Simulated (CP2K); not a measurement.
# GFN2-xTB run of CH6AlFGeO (SMILES [OH][GeH2][CH2][AlH][F])

What is the energy change on altering one bond length of CH6AlFGeO at GFN2-xTB? 

The results are computed with CP2K 2026.2.

7 further runs of the same task are left out: 6 that didn't finish, 1 set aside as unsound or not needed.

## 1. The structure to begin with

The species is CH6AlFGeO (11 atoms), meant as a singlet with charge 0. SMILES: `[OH][GeH2][CH2][AlH][F]`. The shape comes from a force field and isn't a relaxed structure. This is one conformer, not always the lowest.

Bond lengths: O1–Ge2 1.741 Å, Ge2–C3 1.950 Å, C3–Al4 1.914 Å, Al4–F5 1.828 Å, O1–H6 1.022 Å, Ge2–H7 1.575 Å, Ge2–H8 1.533 Å, C3–H9 1.120 Å, C3–H10 1.128 Å, Al4–H11 1.606 Å. Some angles: O1–Ge2–C3 110.6°, Ge2–C3–Al4 112.2°, C3–Al4–F5 121.1°, O1–Ge2–H7 108.7°, O1–Ge2–H8 111.0°, C3–Ge2–H7 109.4°, C3–Ge2–H8 108.5°, Ge2–O1–H6 106.2°, Ge2–C3–H9 107.5°, Ge2–C3–H10 108.1°.

## 2. The energy at GFN2-xTB

Input file run.inp:

```
&force_eval
   method Quickstep
   &dft
      # Quickstep
      &qs
         method XTB
         eps_default 1.0E-10
         &xtb
            gfn_type TBLITE
            &tblite
               method GFN2
            &end
            check_atomic_charges F
         &end
      &end
      # cluster boundary conditions
      &poisson
         periodic NONE
         poisson_solver ANALYTIC
      &end
      # self-consistent field
      &scf
         scf_guess ATOMIC
         eps_scf 1.0E-06
         max_scf 150
         added_mos 2
         &diagonalization
            algorithm STANDARD
         &end
         &mixing
            method DIRECT_P_MIXING
            alpha 0.4
         &end
         &smear ON
            method FERMI_DIRAC
            electronic_temperature [K] 300
         &end
      &end
      &print
         &moments
            periodic F
            reference COM
            max_moment 1
         &end
         &mo ON
            energies T
            occupation_numbers T
            ndigits 6
            &each
               qs_scf 0
            &end
            add_last NUMERIC
         &end
         &hirshfeld OFF
         &end
      &end
   &end
   # atoms, cell and kinds
   &subsys
      &cell
         abc 11.7 12.3 12.7
         periodic NONE
      &end
      &coord
         O     -1.145800    -0.431500     1.871500
         Ge     0.361100    -0.793300     1.079200
         C      0.814800     0.605500    -0.201300
         Al    -0.411800     0.669500    -1.669500
         F     -1.439400     2.149000    -1.978400
         H     -1.878500    -0.589200     1.176600
         H      1.493800    -0.892000     2.168400
         H      0.281600    -2.129900     0.333000
         H      1.855000     0.404600    -0.565600
         H      0.869700     1.585600     0.354800
         H     -0.735100    -0.635300    -2.548200
      &end
      &topology
         &center_coordinates
         &end
      &end
   &end
&end

&global
   project_name run
   run_type ENERGY
   print_level MEDIUM
&end
```

The run is started by

```bash
$ OMP_NUM_THREADS=1 cp2k.psmp -i run.inp -o run.out
```

Output (excerpt; [...] marks lines left out):

```text
CP2K| version string:                                       CP2K version 2026.2
[...]
 GLOBAL| Method name                                                        CP2K
[...]
 GLOBAL| Run type                                                         ENERGY
[...]
                             - Atoms:                                         11
[...]
                             - Spherical basis functions:                     36
[...]
 Number of electrons:                                                         30
[...]
  *** SCF run converged in    18 steps ***
[...]
  Fermi energy:                                                -0.28843538532920
[...]
 TB_DIPOLE| Moment [Debye]          1.68202786      -1.64576207      -0.09719661
 TB_DIPOLE| Derivative [a.u.]       0.00000000       0.00000000       0.00000000
[...]
 ENERGY| Total FORCE_EVAL ( QS ) energy [hartree]            -17.069179955769286
[...]
```

Wall time 0.24 s (1 thread of Arm Neoverse V2, shared host).

## 3. The distorted shape

Input file run.inp:

```
&GLOBAL
   PROJECT_NAME run
   RUN_TYPE ENERGY
   PRINT_LEVEL MEDIUM
&END GLOBAL

&FORCE_EVAL
   METHOD QUICKSTEP
   &DFT
      # Quickstep
      &QS
         METHOD XTB
         EPS_DEFAULT 1.0E-10
         &XTB
            GFN_TYPE TBLITE
            &TBLITE
               METHOD GFN2
            &END TBLITE
            CHECK_ATOMIC_CHARGES F
         &END XTB
      &END QS
      &POISSON
         PERIODIC NONE
         POISSON_SOLVER ANALYTIC
      &END POISSON
      # SCF settings
      &SCF
         SCF_GUESS ATOMIC
         EPS_SCF 1.0E-06
         MAX_SCF 150
         ADDED_MOS 2
         &DIAGONALIZATION
            ALGORITHM STANDARD
         &END DIAGONALIZATION
         &MIXING
            METHOD DIRECT_P_MIXING
            ALPHA 0.4
         &END MIXING
         &SMEAR ON
            METHOD FERMI_DIRAC
            ELECTRONIC_TEMPERATURE [K] 300
         &END SMEAR
      &END SCF
      # extra output
      &PRINT
         &MOMENTS
            PERIODIC F
            REFERENCE COM
            MAX_MOMENT 1
         &END MOMENTS
         &MO ON
            ENERGIES T
            OCCUPATION_NUMBERS T
            NDIGITS 6
            &EACH
               QS_SCF 0
            &END EACH
            ADD_LAST NUMERIC
         &END MO
         &HIRSHFELD OFF
         &END HIRSHFELD
      &END PRINT
   &END DFT
   # atoms, cell and kinds
   &SUBSYS
      # vacuum box
      &CELL
         ABC 11.7 12.3 13
         PERIODIC NONE
      &END CELL
      &COORD
         O     -0.900460    -0.444301     2.165164
         Ge     0.606440    -0.806101     1.372864
         C      1.060140     0.592699     0.092364
         Al    -0.411800     0.669500    -1.669500
         F     -1.439400     2.149000    -1.978400
         H     -1.633160    -0.602001     1.470264
         H      1.739140    -0.904801     2.462064
         H      0.526940    -2.142701     0.626664
         H      2.100340     0.391799    -0.271936
         H      1.115040     1.572799     0.648464
         H     -0.735100    -0.635300    -2.548200
      &END COORD
      &TOPOLOGY
         &CENTER_COORDINATES
         &END CENTER_COORDINATES
      &END TOPOLOGY
   &END SUBSYS
&END FORCE_EVAL
```

The run is started by

```bash
$ OMP_NUM_THREADS=1 cp2k.psmp -i run.inp -o run.out
```

Output (excerpt; [...] marks lines left out):

```text
CP2K| version string:                                       CP2K version 2026.2
[...]
 GLOBAL| Method name                                                        CP2K
[...]
 GLOBAL| Run type                                                         ENERGY
[...]
                             - Atoms:                                         11
[...]
                             - Spherical basis functions:                     36
[...]
 Number of electrons:                                                         30
[...]
  *** SCF run converged in    21 steps ***
[...]
  Fermi energy:                                                -0.31084803946511
[...]
 TB_DIPOLE| Moment [Debye]          1.23516326      -1.40873755      -0.98978509
 TB_DIPOLE| Derivative [a.u.]       0.00000000       0.00000000       0.00000000
[...]
 ENERGY| Total FORCE_EVAL ( QS ) energy [hartree]            -17.053124983378023
[...]
```

Run time: 0.24 s. Hardware: 1 thread of Arm Neoverse V2, shared host.

## 4. Results

At GFN2-xTB:

| quantity | value |
| --- | --- |
| first shape: total energy | -17.06918 Eh |
| first shape: dipole moment (from atomic charges alone) | 2.36 D |
| first shape: HOMO energy | -11.04 eV |
| first shape: LUMO energy | -6.95 eV |
| first shape: HOMO–LUMO gap | 4.09 eV |
| distorted shape: total energy | -17.05312 Eh |
| distorted shape: dipole moment (from atomic charges alone) | 2.12 D |
| distorted shape: HOMO energy | -10.81 eV |
| distorted shape: LUMO energy | -7.56 eV |
| distorted shape: HOMO–LUMO gap | 3.25 eV |
| energy change with the C3–Al4 bond stretched from 1.914 to 2.297 Å | 0.437 eV |

In words: With the C3–Al4 bond stretched from 1.914 to 2.297 Å the energy rises by 0.44 eV (10.1 kcal/mol). The first shape isn't relaxed at this level, so the change isn't measured from a minimum. The dipole (first shape) comes from point charges on the atoms alone, without atomic dipoles, so it is partial. The dipole (distorted shape) comes from point charges on the atoms alone, without atomic dipoles, so it is partial.
